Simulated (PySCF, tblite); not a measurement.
# C₆H₉BF₃P: geometry, infrared bands and NMR shifts

Wanted: the infrared bands and NMR shifts of C₆H₉BF₃P (`[BH3-][P@@+]1(C(F)=C(F)F)C=CCC1`), by calculation.

Computed with tblite 0.8.0 and PySCF 2.14.0, with density-fitted response routines of our own, on a single molecule in the gas phase. Atoms are numbered from 0 throughout.

### 1 Starting geometry

20 atoms, charge 0, multiplicity 1; geometry from: force field or distance geometry start.

Bonds of the start (Å): B0–P1 1.85, P1–C2 1.77, C2–F3 1.39, C2–C4 1.32, C4–F5 1.35, C4–F6 1.35, P1–C7 1.83, C7–C8 1.33, C8–C9 1.46, C9–C10 1.49, C10–P1 1.84, B0–H11 1.18, B0–H12 1.18, B0–H13 1.20, C7–H14 1.06, C8–H15 1.11, C9–H16 1.13, C9–H17 1.13, C10–H18 1.11, C10–H19 1.10.

### 2 Relaxing the molecule with GFN2-xTB

The job: settings as JSON, then the geometry in Å.

```
{"job": {"kind": "relax", "xc": "GFN2-xTB", "basis": "xTB"}, "charge": 0, "multiplicity": 1}
B      0.703000     2.316900     0.502200
P      0.273400     0.594400    -0.029200
C      1.366900    -0.105100    -1.233800
F      1.661800     0.695800    -2.332100
C      1.851100    -1.327700    -1.103200
F      2.666200    -1.834000    -2.050100
F      1.522200    -2.061500    -0.024900
C      0.182100    -0.585600     1.364500
C     -0.924300    -1.305000     1.230800
C     -1.754300    -0.980700     0.072900
C     -1.498200     0.382700    -0.472300
H      1.012300     2.394700     1.642000
H      1.520100     2.752800    -0.233000
H     -0.260200     3.015300     0.362500
H      0.916100    -0.643300     2.124700
H     -1.198100    -2.083900     1.976200
H     -1.520900    -1.745500    -0.728100
H     -2.835100    -1.102000     0.365100
H     -2.043500     1.147700     0.116800
H     -1.645700     0.484800    -1.554100
```

Run with:

```bash
> OMP_NUM_THREADS=1 python probes_run.py task.json out
```

The driver reads the jobs from task.json and runs them one after another.

Standard output:

```text
step      E/eV     max force
  0    -960.43849    3.305
  1    -960.83044    1.472
  2    -961.01654    1.251
  3    -961.17056    0.977
  4    -961.22625    0.385
  5    -961.24497    0.298
  6    -961.26593    0.462
  7    -961.28480    0.401
  8    -961.30099    0.365
  9    -961.31363    0.301
 10    -961.32498    0.356
 11    -961.33316    0.270
 12    -961.33776    0.128
 13    -961.34077    0.127
 14    -961.34318    0.140
 15    -961.34550    0.116
 16    -961.34756    0.106
 17    -961.34920    0.106
 18    -961.35056    0.092
 19    -961.35186    0.091
 20    -961.35326    0.105
 21    -961.35485    0.124
 22    -961.35648    0.101
 23    -961.35789    0.099
 24    -961.35909    0.109
 25    -961.36036    0.106
 26    -961.36195    0.116
 27    -961.36377    0.113
 28    -961.36540    0.090
 29    -961.36665    0.086
 30    -961.36770    0.084
 31    -961.36876    0.073
 32    -961.36981    0.089
 33    -961.37073    0.077
 34    -961.37158    0.066
 35    -961.37255    0.075
 36    -961.37366    0.098
 37    -961.37459    0.094
 38    -961.37519    0.053
 39    -961.37567    0.058
 40    -961.37621    0.056
 41    -961.37684    0.077
 42    -961.37746    0.067
 43    -961.37802    0.051
 44    -961.37866    0.053
 45    -961.37954    0.091
 46    -961.38068    0.127
 47    -961.38189    0.114
 48    -961.38309    0.068
 49    -961.38449    0.087
 50    -961.38625    0.134
 51    -961.38728    0.217
 52    -961.39033    0.175
 53    -961.39318    0.131
 54    -961.39769    0.147
 55    -961.40142    0.188
 56    -961.40711    0.279
 57    -961.41278    0.281
 58    -961.41685    0.269
 59    -961.42250    0.215
 60    -961.42776    0.257
 61    -961.43390    0.270
 62    -961.43833    0.237
 63    -961.44271    0.148
 64    -961.44632    0.263
 65    -961.45212    0.142
 66    -961.46210    0.180
 67    -961.46834    0.288
 68    -961.47225    0.224
 69    -961.47553    0.152
 70    -961.47984    0.188
 71    -961.48193    0.232
 72    -961.48436    0.144
 73    -961.48754    0.213
 74    -961.48945    0.220
 75    -961.49315    0.195
 76    -961.49622    0.138
 77    -961.49873    0.076
 78    -961.50040    0.142
 79    -961.50139    0.128
 80    -961.50301    0.143
 81    -961.50509    0.088
 82    -961.50850    0.097
 83    -961.51053    0.075
 84    -961.51225    0.066
 85    -961.51274    0.084
 86    -961.51317    0.054
 87    -961.51345    0.036
 88    -961.51373    0.028
 89    -961.51392    0.037
 90    -961.51412    0.044
 91    -961.51428    0.027
 92    -961.51438    0.023
 93    -961.51446    0.025
 94    -961.51456    0.025
 95    -961.51474    0.039
 96    -961.51502    0.041
 97    -961.51535    0.037
 98    -961.51566    0.041
 99    -961.51595    0.045
100    -961.51633    0.055
101    -961.51690    0.055
102    -961.51761    0.048
103    -961.51823    0.043
104    -961.51863    0.037
105    -961.51885    0.037
106    -961.51899    0.026
107    -961.51907    0.023
108    -961.51915    0.016
109    -961.51921    0.016
110    -961.51926    0.017
111    -961.51929    0.015
112    -961.51931    0.010
113    -961.51933    0.007
```

Relaxation path: (not every step is listed)

```
step  energy from step 0 (eV)  largest force (eV/Å)
   0                   0.0000                3.3047
   1                  -0.3919                1.4717
   2                  -0.5780                1.2507
   3                  -0.7321                0.9767
   4                  -0.7878                0.3848
   5                  -0.8065                0.2982
   6                  -0.8274                0.4620
   7                  -0.8463                0.4005
   8                  -0.8625                0.3654
  18                  -0.9121                0.0920
  28                  -0.9269                0.0897
  38                  -0.9367                0.0533
  48                  -0.9446                0.0684
  58                  -0.9784                0.2686
  68                  -1.0338                0.2239
  78                  -1.0619                0.1419
  88                  -1.0752                0.0279
  98                  -1.0772                0.0410
 108                  -1.0807                0.0163
 109                  -1.0807                0.0157
 110                  -1.0808                0.0171
 111                  -1.0808                0.0149
 112                  -1.0808                0.0100
 113                  -1.0808                0.0073
```

Close pairs (by a distance rule), those that changed most:

| bond | before (Å) | after (Å) | change (Å) |
| --- | --- | --- | --- |
| P1–C2 | 1.771 | 1.841 | +0.071 |
| B0–P1 | 1.853 | 1.917 | +0.063 |
| C2–F3 | 1.391 | 1.345 | -0.046 |
| C9–C10 | 1.491 | 1.534 | +0.043 |
| C9–H16 | 1.132 | 1.094 | -0.037 |
| C8–C9 | 1.461 | 1.497 | +0.036 |
| C9–H17 | 1.126 | 1.091 | -0.035 |
| C8–H15 | 1.112 | 1.080 | -0.032 |

The end geometry stands in the next job.

### 3 Harmonic vibrations with GFN2-xTB

The job: settings as JSON, then the geometry in Å.

```
{"job": {"kind": "ir", "xc": "GFN2-xTB", "basis": "xTB"}, "charge": 0, "multiplicity": 1}
B      0.938524     2.316889     0.519224
P      0.222927     0.587416     0.106953
C      1.154311    -0.337536    -1.184505
F      0.706090    -0.222893    -2.447428
C      2.300379    -0.960150    -0.942500
F      3.092729    -1.568783    -1.810149
F      2.768510    -1.081499     0.293576
C     -0.044443    -0.712164     1.342164
C     -1.198269    -1.344598     1.165063
C     -2.030435    -0.939619    -0.011336
C     -1.502773     0.407906    -0.519292
H      2.033981     2.108568     0.929107
H      0.911087     2.905381    -0.513605
H      0.179843     2.733205     1.336467
H      0.656301    -0.896211     2.138521
H     -1.549128    -2.141647     1.803569
H     -1.938997    -1.710340    -0.782863
H     -3.086152    -0.876587     0.257468
H     -2.067735     1.234121    -0.079816
H     -1.551898     0.509220    -1.603654
```

Standard output:

```text
mode    cm-1     km/mol
  1      28.7      1.10
  2      59.1      0.78
  3      88.9      3.61
  4      98.2      1.89
  5     107.3      1.00
  6     146.0      2.05
  7     171.1      0.26
  8     178.1      3.96
  9     218.9      3.38
 10     265.6      5.53
 11     344.4      4.31
 12     348.2      6.85
 13     410.9      2.61
 14     435.0     18.70
 15     459.5     10.52
 16     471.0      6.91
 17     596.1     26.27
 18     639.4     18.66
 19     642.6     18.50
 20     698.6     28.26
 21     722.0     10.90
 22     745.4     44.27
 23     765.0     18.37
 24     788.9     19.78
 25     830.6     16.28
 26     880.4      1.00
 27     944.7      8.97
 28     954.9      6.65
 29     988.9    112.40
 30    1038.0     20.60
 31    1068.5    172.26
 32    1092.1      2.73
 33    1102.8      0.70
 34    1144.8    176.40
 35    1155.8     11.02
 36    1189.7     15.28
 37    1194.2     23.32
 38    1197.2    219.08
 39    1227.6      3.08
 40    1256.2      0.45
 41    1294.0      2.84
 42    1429.1      4.36
 43    1462.1     10.54
 44    1639.9     30.48
 45    1733.0    203.42
 46    2449.1    135.28
 47    2461.5    131.06
 48    2471.6    124.24
 49    2943.2      7.34
 50    2960.6     16.98
 51    2987.6     22.64
 52    2991.5      2.38
 53    3078.5     21.83
 54    3109.9      5.45
```

Which atoms move in the most intense modes:

| cm⁻¹ | km/mol | atoms |
| --- | --- | --- |
| 989 | 112.4 | C2 47 %, F5 26 %, F6 11 %, C4 11 % |
| 1068 | 172.3 | H13 28 %, H12 28 %, H11 28 %, B0 15 % |
| 1145 | 176.4 | C2 56 %, F3 24 % |
| 1197 | 219.1 | C4 64 %, F6 14 % |
| 1733 | 203.4 | C4 56 %, C2 41 % |
| 2449 | 135.3 | H13 93 % |
| 2462 | 131.1 | H12 93 % |
| 2472 | 124.2 | H11 93 % |

### 4 Shielding tensors: PBE0/pcSseg-1

Same as in step 3 but for these lines:

```diff
@@ -1,2 +1,2 @@
-{"job": {"kind": "ir", "xc": "GFN2-xTB", "basis": "xTB"}, "charge": 0, "multiplicity": 1}
+{"job": {"kind": "nmr", "xc": "PBE0", "basis": "pcSseg-1"}, "charge": 0, "multiplicity": 1}
 B      0.938524     2.316889     0.519224
```

Level: GIAO PBE0/pcSseg-1 NMR shielding, non-relativistic, gas phase.

Standard output:

```text
coarse grid: 18064 points
cycle   1  E = -898.6825848514  dE =  1.772e+00  |g| = 8.402e-01  |ddm| = 4.175e+00
cycle   2  E = -898.5553497682  dE =  1.272e-01  |g| = 1.223e+00  |ddm| = 1.713e+00
cycle   3  E = -898.8292793107  dE = -2.739e-01  |g| = 1.372e-01  |ddm| = 1.020e+00
cycle   4  E = -898.8328249479  dE = -3.546e-03  |g| = 4.972e-02  |ddm| = 1.724e-01
cycle   5  E = -898.8332918913  dE = -4.669e-04  |g| = 1.867e-02  |ddm| = 6.137e-02
cycle   6  E = -898.8333610087  dE = -6.912e-05  |g| = 5.267e-03  |ddm| = 1.983e-02
cycle   7  E = -898.8333675661  dE = -6.557e-06  |g| = 1.320e-03  |ddm| = 6.030e-03
final grid: 173544 points
cycle   8  E = -898.9176782190  dE = -5.801e-05  |g| = 9.421e-03  |ddm| = 4.182e-02
cycle   9  E = -898.9176669232  dE =  1.130e-05  |g| = 1.227e-02  |ddm| = 1.791e-02
cycle  10  E = -898.9176994351  dE = -3.251e-05  |g| = 1.514e-03  |ddm| = 1.024e-02
cycle  11  E = -898.9176999308  dE = -4.957e-07  |g| = 3.544e-04  |ddm| = 1.558e-03
cycle  12  E = -898.9176999559  dE = -2.519e-08  |g| = 1.652e-04  |ddm| = 4.508e-04
cycle  13  E = -898.9176999620  dE = -6.096e-09  |g| = 3.563e-05  |ddm| = 1.720e-04
cycle  14  E = -898.9176999623  dE = -2.617e-10  |g| = 1.139e-05  |ddm| = 4.783e-05
converged SCF energy = -898.9176999623

GIAO shielding tensors (ppm)
atom      isotropic    diamagn.    paramagn.     s11        s22        s33       span
  0 B      148.493     188.186     -39.692    138.449    149.824    157.207     18.757
  1 P      284.536     966.810    -682.274    220.232    272.673    360.702    140.470
  2 C       49.097     258.517    -209.421     11.784     51.218     84.288     72.503
  3 F      374.425     472.337     -97.912    292.821    394.404    436.050    143.229
  4 C       17.280     251.090    -233.810    -52.649     47.971     56.517    109.167
  5 F      256.283     469.250    -212.967    209.547    275.973    283.328     73.781
  6 F      284.634     476.621    -191.988    250.584    293.747    309.571     58.987
  7 C       55.220     261.392    -206.172    -49.633     70.083    145.209    194.842
  8 C       28.466     255.008    -226.542    -83.440     26.445    142.394    225.834
  9 C      149.211     249.069     -99.858    125.898    151.732    170.004     44.106
 10 C      161.347     255.376     -94.030    136.709    165.194    182.138     45.429
 11 H       30.514      28.681       1.832     26.635     29.719     35.188      8.552
 12 H       30.510      28.615       1.896     27.094     29.205     35.232      8.137
 13 H       30.992      28.903       2.089     27.200     29.398     36.377      9.177
 14 H       25.303      32.866      -7.563     23.750     25.222     26.938      3.188
 15 H       24.744      30.327      -5.583     23.136     24.479     26.618      3.481
 16 H       28.834      29.918      -1.084     24.732     26.792     34.978     10.246
 17 H       28.824      28.988      -0.164     23.611     26.691     36.170     12.558
 18 H       29.674      31.878      -2.204     23.669     28.702     36.651     12.983
 19 H       29.044      31.610      -2.566     24.844     27.673     34.616      9.772
```

It took 55 s on 1 thread of Arm Neoverse V1, shared host; peak memory 1 GiB.

Shifts follow as δ = σ(reference) − σ, with reference shieldings (ppm) from runs at the same level and on the same kind of geometry: 1H TMS 31.72, 13C TMS 186.9, 19F CFCl3 170.9, 31P H3PO4 318.4, 11B BF3·OEt2 100.1. The references are single molecules in the gas phase. Atoms listed in one row are averaged.

```csv
atoms,environment,σ (ppm),δ (ppm),δ scaled to CDCl3
C4,fully substituted alkene carbon,17.3,169.6,163.7
C8,alkene CH,28.5,158.5,152.7
C2,fully substituted alkene carbon,49.1,137.8,132.6
C7,alkene CH,55.2,131.7,126.6
C9,allylic sp3 CH2,149.2,37.7,34.9
C10,sp3 CH2 bonded to P,161.3,25.6,23.0
H15,hydrogen on an alkene CH,24.74,6.97,6.68
H14,hydrogen on an alkene CH,25.30,6.41,6.15
H17,hydrogen on an allylic sp3 CH2,28.82,2.89,2.83
H16,hydrogen on an allylic sp3 CH2,28.83,2.88,2.82
H19,hydrogen on an sp3 CH2 bonded to P,29.04,2.67,2.63
H18,hydrogen on an sp3 CH2 bonded to P,29.67,2.04,2.03
"H11, H12, H13",hydrogen on a boron bonded to P,30.67,1.04,–
B0,"boron bonded to P, 3 H",148.5,-48.4,–
P1,"phosphorus bonded to 3 C, B, in a 5-membered ring",284.5,33.8,–
F5,vinylic fluorine,256.3,-85.3,–
F6,vinylic fluorine,284.6,-113.7,–
F3,vinylic fluorine,374.4,-203.5,–
```

The scaled column applies a straight-line fit of computed shieldings to shifts measured in CDCl3, and one for carbons that bear F (root-mean-square error 0.16 ppm for H, 1.9 ppm for C).

The run also stored atomic charges by several schemes (e):

```
atoms  Mulliken    IAO  Hirshfeld  ESP fit
   B0     -0.11  -0.67      -0.16    -0.29
   P1      0.35   1.04       0.37     0.59
   C2      0.00  -0.04      -0.01    -0.13
   F3     -0.26  -0.25      -0.07    -0.10
   C4      0.59   0.53       0.16     0.37
   F5     -0.23  -0.22      -0.06    -0.12
   F6     -0.23  -0.24      -0.05    -0.14
   C7     -0.29  -0.38      -0.10    -0.46
   C8     -0.09  -0.10      -0.02    -0.01
   C9     -0.16  -0.27      -0.06    -0.07
  C10     -0.41  -0.46      -0.10    -0.18
```

Mayer bond orders: B0–P1 0.84, P1–C2 0.85, C2–F3 0.93, C2–C4 1.71, C4–F5 1.03, C4–F6 1.01, P1–C7 0.94, C7–C8 1.85, C8–C9 1.04, C9–C10 1.01, C10–P1 0.98.

Ring of atoms P1, C7, C8, C9, C10: NICS(0) -2.8, NICS(1) -3.4, NICS(1)zz -3.3 ppm.

### 5 Summary of results

```
                                   quantity                                         value
  strongest single infrared mode (GFN2-xTB)                         1197 cm⁻¹, 219 km/mol
               zero-point energy (GFN2-xTB)                                 85.4 kcal/mol
     13C shifts against TMS (PBE0/pcSseg-1)    169.6, 158.5, 137.8, 131.7, 37.7, 25.6 ppm
      1H shifts against TMS (PBE0/pcSseg-1)  6.97, 6.41, 2.89, 2.88, 2.67, 2.04, 1.04 ppm
11B shifts against BF3·OEt2 (PBE0/pcSseg-1)                                     -48.4 ppm
   31P shifts against H3PO4 (PBE0/pcSseg-1)                                      33.8 ppm
   19F shifts against CFCl3 (PBE0/pcSseg-1)                     -85.3, -113.7, -203.5 ppm
```

What this shows: Relaxing lowered the energy by 1.081 eV in 113 steps; the bonded pair that moved most is P1–C2, from 1.771 to 1.841 Å. No mode is imaginary among the 54: a minimum at this level. Unscaled tight-binding wavenumbers are off by several per cent, some by more. Its intensities can rank the bands wrongly. At PBE0/pcSseg-1: The largest span, 226 ppm, is at C8, where the paramagnetic term is -227 ppm.
